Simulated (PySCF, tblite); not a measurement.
# C₄H₉GeOP: geometry, infrared bands and NMR shifts

Wanted: the infrared bands and NMR shifts of C₄H₉GeOP (`C=C1C[O][Ge@@H]([PH2])[CH2]1`), by calculation.

Computed with tblite 0.8.0 and PySCF 2.14.0, with density-fitted response routines of our own, on a single molecule in the gas phase. Atoms count from 0, in the outputs and in this text.

### Step 1. The molecule as given

16 atoms, charge 0, multiplicity 1; geometry from: force field or distance geometry start.

Bonds of the start (Å): C0–C1 1.33, C1–C2 1.51, C2–O3 1.41, O3–Ge4 1.80, Ge4–P5 2.27, Ge4–C6 1.89, C6–C1 1.49, C0–H7 1.08, C0–H8 1.09, C2–H9 1.12, C2–H10 1.11, Ge4–H11 1.55, P5–H12 1.46, P5–H13 1.46, C6–H14 1.11, C6–H15 1.11.

### Step 2. Optimising the geometry with GFN2-xTB

The job: settings as JSON, then the geometry in Å.

```
{"job": {"kind": "relax", "xc": "GFN2-xTB", "basis": "xTB"}, "charge": 0, "multiplicity": 1}
C     -2.256200     0.642000     0.629100
C     -1.101200     0.291700     0.074000
C     -0.232700     1.291700    -0.660200
O      0.890600     0.737400    -1.304500
Ge     1.073500    -0.940700    -0.670400
P      2.790400    -1.032100     0.818500
C     -0.587600    -1.097600     0.210200
H     -2.862500    -0.072700     1.175600
H     -2.623300     1.660900     0.542300
H     -0.866700     1.786700    -1.437700
H      0.096400     2.075800     0.045800
H      1.228400    -1.965200    -1.829400
H      2.399600     0.202400     1.493600
H      3.739500    -0.381500    -0.077800
H     -0.443000    -1.371200     1.280400
H     -1.252700    -1.818600    -0.301000
```

Launch:

```bash
OMP_NUM_THREADS=1 python probes_run.py task.json out
```

The driver reads the jobs from task.json and runs them one after another.

The program printed:

```text
step      E/eV     max force
  0    -588.72173    2.420
  1    -588.88421    1.101
  2    -588.96980    0.818
  3    -589.00440    0.635
  4    -589.03683    0.534
  5    -589.06679    0.455
  6    -589.07608    0.393
  7    -589.08727    0.254
  8    -589.09654    0.304
  9    -589.10634    0.245
 10    -589.11190    0.155
 11    -589.11604    0.146
 12    -589.11974    0.172
 13    -589.12253    0.143
 14    -589.12411    0.082
 15    -589.12509    0.064
 16    -589.12603    0.075
 17    -589.12708    0.082
 18    -589.12801    0.075
 19    -589.12884    0.079
 20    -589.12977    0.082
 21    -589.13094    0.100
 22    -589.13214    0.091
 23    -589.13306    0.072
 24    -589.13371    0.079
 25    -589.13434    0.081
 26    -589.13511    0.075
 27    -589.13598    0.072
 28    -589.13675    0.063
 29    -589.13737    0.060
 30    -589.13798    0.063
 31    -589.13868    0.066
 32    -589.13944    0.069
 33    -589.14019    0.075
 34    -589.14099    0.073
 35    -589.14191    0.095
 36    -589.14298    0.108
 37    -589.14411    0.098
 38    -589.14513    0.074
 39    -589.14606    0.075
 40    -589.14693    0.069
 41    -589.14770    0.069
 42    -589.14832    0.055
 43    -589.14887    0.050
 44    -589.14947    0.065
 45    -589.15019    0.075
 46    -589.15096    0.061
 47    -589.15165    0.066
 48    -589.15202    0.066
 49    -589.15256    0.059
 50    -589.15290    0.048
 51    -589.15352    0.059
 52    -589.15383    0.063
 53    -589.15457    0.060
 54    -589.15517    0.058
 55    -589.15592    0.066
 56    -589.15674    0.081
 57    -589.15795    0.097
 58    -589.15971    0.129
 59    -589.16233    0.165
 60    -589.16543    0.172
 61    -589.13822    0.768
 62    -589.16940    0.160
 63    -589.17102    0.124
 64    -589.17333    0.094
 65    -589.17367    0.059
 66    -589.17420    0.046
 67    -589.17467    0.052
 68    -589.17509    0.049
 69    -589.17542    0.040
 70    -589.17574    0.045
 71    -589.17605    0.041
 72    -589.17634    0.040
 73    -589.17658    0.033
 74    -589.17677    0.031
 75    -589.17692    0.028
 76    -589.17703    0.024
 77    -589.17711    0.023
 78    -589.17717    0.024
 79    -589.17723    0.024
 80    -589.17730    0.024
 81    -589.17741    0.032
 82    -589.17757    0.034
 83    -589.17776    0.045
 84    -589.17796    0.048
 85    -589.17815    0.042
 86    -589.17831    0.043
 87    -589.17845    0.036
 88    -589.17855    0.022
 89    -589.17864    0.024
 90    -589.17872    0.024
 91    -589.17880    0.024
 92    -589.17894    0.029
 93    -589.17916    0.040
 94    -589.17946    0.043
 95    -589.17976    0.039
 96    -589.17996    0.029
 97    -589.18010    0.030
 98    -589.18027    0.036
 99    -589.18060    0.054
100    -589.18118    0.083
101    -589.18197    0.088
102    -589.18265    0.052
103    -589.18314    0.061
104    -589.18362    0.065
105    -589.18433    0.106
106    -589.18566    0.148
107    -589.18741    0.149
108    -589.18922    0.068
109    -589.19012    0.091
110    -589.19093    0.076
111    -589.19184    0.086
112    -589.19388    0.078
113    -589.19535    0.106
114    -589.19653    0.094
115    -589.19694    0.219
116    -589.19796    0.074
117    -589.19824    0.038
118    -589.19839    0.026
119    -589.19850    0.022
120    -589.19856    0.017
121    -589.19860    0.012
122    -589.19862    0.015
123    -589.19864    0.016
124    -589.19866    0.010
```

Relaxation path: (not every step is listed)

```
step  energy from step 0 (eV)  largest force (eV/Å)
   0                   0.0000                2.4201
   1                  -0.1625                1.1008
   2                  -0.2481                0.8177
   3                  -0.2827                0.6349
   4                  -0.3151                0.5340
   5                  -0.3451                0.4555
   6                  -0.3544                0.3931
   7                  -0.3655                0.2536
   8                  -0.3748                0.3036
  19                  -0.4071                0.0787
  30                  -0.4162                0.0628
  41                  -0.4260                0.0689
  52                  -0.4321                0.0628
  63                  -0.4493                0.1241
  74                  -0.4550                0.0308
  85                  -0.4564                0.0416
  96                  -0.4582                0.0289
 107                  -0.4657                0.1489
 118                  -0.4767                0.0255
 119                  -0.4768                0.0218
 120                  -0.4768                0.0172
 121                  -0.4769                0.0122
 122                  -0.4769                0.0146
 123                  -0.4769                0.0160
 124                  -0.4769                0.0098
```

Distances of close pairs at the start and the end, largest changes first:

```
   bond  before (Å)  after (Å)  change (Å)
 Ge4–C6       1.887      2.011      +0.125
 P5–H12       1.460      1.391      -0.069
 P5–H13       1.459      1.390      -0.069
 Ge4–P5       2.274      2.324      +0.050
 C6–H14       1.114      1.088      -0.026
  C2–H9       1.119      1.099      -0.019
Ge4–H11       1.555      1.539      -0.016
 C6–H15       1.106      1.092      -0.014
```

The next job starts from the end point, and lists it.

### Step 3. Harmonic vibrations with GFN2-xTB

The job: settings as JSON, then the geometry in Å.

```
{"job": {"kind": "ir", "xc": "GFN2-xTB", "basis": "xTB"}, "charge": 0, "multiplicity": 1}
C     -1.998762     0.789888     0.985402
C     -1.140962     0.307308     0.103380
C     -0.406663     1.167070    -0.895041
O      0.939733     0.768501    -1.018760
Ge     1.187898    -0.968671    -0.575101
P      3.000821    -1.045835     0.877556
C     -0.727620    -1.125934     0.017977
H     -2.505157     0.151749     1.690491
H     -2.246956     1.837064     1.019632
H     -0.905385     1.087332    -1.871639
H     -0.417202     2.217049    -0.589090
H      1.446181    -1.712446    -1.897138
H      2.350821    -0.181766     1.752934
H      3.589910     0.010583     0.193659
H     -0.881785    -1.652828     0.956813
H     -1.292469    -1.640122    -0.762486
```

The program printed:

```text
mode    cm-1     km/mol
  1      39.1      0.01
  2      70.8     12.39
  3      93.8      0.59
  4     109.3      0.19
  5     149.8     13.97
  6     293.8     16.19
  7     356.5      4.84
  8     360.0     14.52
  9     388.5     22.05
 10     480.7     69.36
 11     538.4     96.35
 12     559.3     26.11
 13     597.1    109.21
 14     663.8     36.19
 15     689.3     24.73
 16     695.8     28.04
 17     738.2     36.64
 18     769.2    159.38
 19     857.5     10.14
 20     893.1     24.68
 21     951.8      2.25
 22     974.5      1.52
 23    1046.8    114.46
 24    1074.6      7.77
 25    1110.3      3.57
 26    1125.4      1.28
 27    1198.0      3.17
 28    1244.4     24.71
 29    1297.8      8.80
 30    1413.0      0.66
 31    1427.5      3.41
 32    1473.2      1.93
 33    1719.9    311.59
 34    1729.4    231.23
 35    2256.6    121.84
 36    2317.1     94.01
 37    2856.5     63.34
 38    2938.4     22.99
 39    2943.1     52.74
 40    3000.6     21.93
 41    3098.9     22.92
 42    3125.1     38.00
```

Which atoms move in the most intense modes:

```
cm⁻¹  km/mol                                  atoms
 538    96.3                               H11 71 %
 597   109.2                     H11 74 %, H12 15 %
 769   159.4  H15 20 %, C6 19 %, H11 18 %, H14 14 %
1047   114.5                       C2 51 %, O3 39 %
1720   311.6             H11 71 %, C1 15 %, C0 11 %
1729   231.2             C1 40 %, C0 28 %, H11 27 %
2257   121.8                     H12 64 %, H13 33 %
2317    94.0                     H13 64 %, H12 33 %
```

### Step 4. Nuclear shieldings: PBE0/pcSseg-1

The job, as its differences from that of step 3:

```diff
@@ -1,2 +1,2 @@
-{"job": {"kind": "ir", "xc": "GFN2-xTB", "basis": "xTB"}, "charge": 0, "multiplicity": 1}
+{"job": {"kind": "nmr", "xc": "PBE0", "basis": "pcSseg-1"}, "charge": 0, "multiplicity": 1}
 C     -1.998762     0.789888     0.985402
```

Method: GIAO PBE0/pcSseg-1 NMR shielding, non-relativistic, gas phase.

The program printed:

```text
coarse grid: 61976 points
cycle   1  E = -2650.3356434879  dE =  1.652e-01  |g| = 1.132e+00  |ddm| = 3.775e+00
cycle   2  E = -2650.0475418027  dE =  2.881e-01  |g| = 1.648e+00  |ddm| = 2.113e+00
cycle   3  E = -2650.4729623933  dE = -4.254e-01  |g| = 3.010e-01  |ddm| = 1.665e+00
cycle   4  E = -2650.4886990746  dE = -1.574e-02  |g| = 8.554e-02  |ddm| = 3.001e-01
cycle   5  E = -2650.4897949748  dE = -1.096e-03  |g| = 1.637e-02  |ddm| = 9.297e-02
cycle   6  E = -2650.4898634661  dE = -6.849e-05  |g| = 4.559e-03  |ddm| = 2.701e-02
cycle   7  E = -2650.4898683833  dE = -4.917e-06  |g| = 1.858e-03  |ddm| = 5.955e-03
final grid: 129352 points
cycle   8  E = -2650.4898954232  dE =  1.701e-06  |g| = 3.236e-03  |ddm| = 4.842e-03
cycle   9  E = -2650.4898894895  dE =  5.934e-06  |g| = 5.833e-03  |ddm| = 7.437e-03
cycle  10  E = -2650.4898980401  dE = -8.551e-06  |g| = 1.753e-04  |ddm| = 4.816e-03
cycle  11  E = -2650.4898980485  dE = -8.447e-09  |g| = 2.531e-05  |ddm| = 2.209e-04
cycle  12  E = -2650.4898980486  dE = -6.321e-11  |g| = 4.194e-06  |ddm| = 1.812e-05
converged SCF energy = -2650.4898980486

GIAO shielding tensors (ppm)
atom      isotropic    diamagn.    paramagn.     s11        s22        s33       span
  0 C       72.524     251.237    -178.713    -30.085     91.463    156.195    186.281
  1 C       29.653     265.383    -235.730    -85.575     35.012    139.521    225.097
  2 C      109.948     241.181    -131.233     76.669    105.625    147.549     70.880
  3 O      275.759     403.226    -127.467    221.511    267.122    338.645    117.134
  4 Ge    1230.800    2757.702   -1526.902   1068.422   1218.883   1405.096    336.674
  5 P      586.349     966.602    -380.253    550.075    593.709    615.263     65.188
  6 C      159.719     250.388     -90.669    138.534    157.770    182.854     44.321
  7 H       26.435      30.826      -4.392     23.031     24.699     31.575      8.544
  8 H       26.377      30.621      -4.244     23.355     24.704     31.071      7.716
  9 H       27.290      29.199      -1.909     22.370     25.726     33.774     11.405
 10 H       27.054      30.329      -3.275     22.277     26.266     32.619     10.342
 11 H       25.530      28.803      -3.272     18.985     20.390     37.216     18.230
 12 H       30.184      30.716      -0.532     24.484     28.798     37.269     12.785
 13 H       30.041      29.575       0.466     24.364     27.898     37.861     13.497
 14 H       29.570      32.133      -2.563     25.637     28.075     34.998      9.361
 15 H       29.273      30.323      -1.050     23.959     27.010     36.851     12.892
```

Run time: 61 s. Hardware: 1 thread of Arm Neoverse N1, shared host; peak memory 1 GiB.

The references, computed at this level on geometries of the same kind, shield at (ppm): ¹H TMS 31.72, ¹³C TMS 186.9, ¹⁷O H2O 336.1, ³¹P H3PO4 318.4, ⁷³Ge GeMe4 1331. Their shielding less the atom's gives the shift. The references are single molecules in the gas phase, so shifts against H2O, NH3, PH3, H3PO4 or CFCl3 are not on the usual liquid scales and can be off by tens of ppm. Atoms listed in one row are averaged.

```
   atoms                                                      environment  σ (ppm)  δ (ppm)
      C1                                  fully substituted alkene carbon     29.7    157.3
      C0                                             terminal =CH2 carbon     72.5    114.4
      C2                                      allylic sp3 CH2 bonded to O    109.9     77.0
      C6                                     allylic sp3 CH2 bonded to Ge    159.7     27.2
     H11  hydrogen on a germanium bonded to C, O, P, in a 5-membered ring    25.53     6.19
      H8                               hydrogen on a terminal =CH2 carbon    26.38     5.34
      H7                               hydrogen on a terminal =CH2 carbon    26.43     5.28
     H10                       hydrogen on an allylic sp3 CH2 bonded to O    27.05     4.66
      H9                       hydrogen on an allylic sp3 CH2 bonded to O    27.29     4.43
     H15                      hydrogen on an allylic sp3 CH2 bonded to Ge    29.27     2.44
     H14                      hydrogen on an allylic sp3 CH2 bonded to Ge    29.57     2.15
H12, H13                            hydrogen on a phosphorus bonded to Ge    30.11     1.60
      O3                     oxygen bonded to C, Ge, in a 5-membered ring    275.8     60.3
     Ge4             germanium bonded to C, O, P, H, in a 5-membered ring     1231      100
      P5                                     phosphorus bonded to Ge, 2 H    586.3   -268.0
```

The run also stored atomic charges by several schemes (e):

```
atoms  Mulliken    IAO  Hirshfeld  ESP fit
   C0     -0.05  -0.34      -0.11    -0.63
   C1     -0.50   0.01       0.00     0.26
   C2      0.26  -0.06      -0.01     0.00
   O3     -0.70  -0.63      -0.27    -0.52
  Ge4      0.55   0.79       0.38     0.63
   P5     -0.08  -0.09      -0.01    -0.37
   C6     -0.35  -0.51      -0.15    -0.50
```

Mayer bond orders: C0–C1 2.00, C1–C2 0.98, C2–O3 0.92, O3–Ge4 0.81, Ge4–P5 1.02, Ge4–C6 0.93, C6–C1 0.99.

Ring of atoms C1, C2, O3, Ge4, C6: NICS(0) -4.7, NICS(1) -3.1, NICS(1)zz -3.0 ppm (means of both faces; NICS(1) differs between them: -4.2 and -2.0).

### Step 5. What came out

```
                                                              quantity                                               value
                             strongest single infrared mode (GFN2-xTB)                               1720 cm⁻¹, 312 km/mol
                                          zero-point energy (GFN2-xTB)                                       71.0 kcal/mol
                                ¹³C shifts against TMS (PBE0/pcSseg-1)                        157.3, 114.4, 77.0, 27.2 ppm
¹H shifts against TMS (PBE0/pcSseg-1, means over atoms taken as alike)  6.19, 5.34, 5.28, 4.66, 4.43, 2.44, 2.15, 1.60 ppm
                                ¹⁷O shifts against H2O (PBE0/pcSseg-1)                                            60.3 ppm
                             ⁷³Ge shifts against GeMe4 (PBE0/pcSseg-1)                                             100 ppm
                              ³¹P shifts against H3PO4 (PBE0/pcSseg-1)                                          -268.0 ppm
```

**Reading.** Over 124 steps the energy fell by 0.477 eV; of the close pairs, Ge4–C6 changed most, 1.887 to 2.011 Å. All 42 modes are real, so the xTB geometry is a minimum. The strongest single mode, at 1720 cm⁻¹, moves mainly H11. Unscaled tight-binding wavenumbers are off by several per cent, some by more. Its intensities can rank the bands wrongly. C1 (fully substituted alkene carbon) lies farthest downfield among carbon, at 157.3 ppm; the olefinic region. At PBE0/pcSseg-1: The widest tensor belongs to Ge4: span 337 ppm, with a paramagnetic part of -1527 ppm. Spin-orbit coupling is left out, which matters for shieldings and couplings at and beside the heavy atoms.
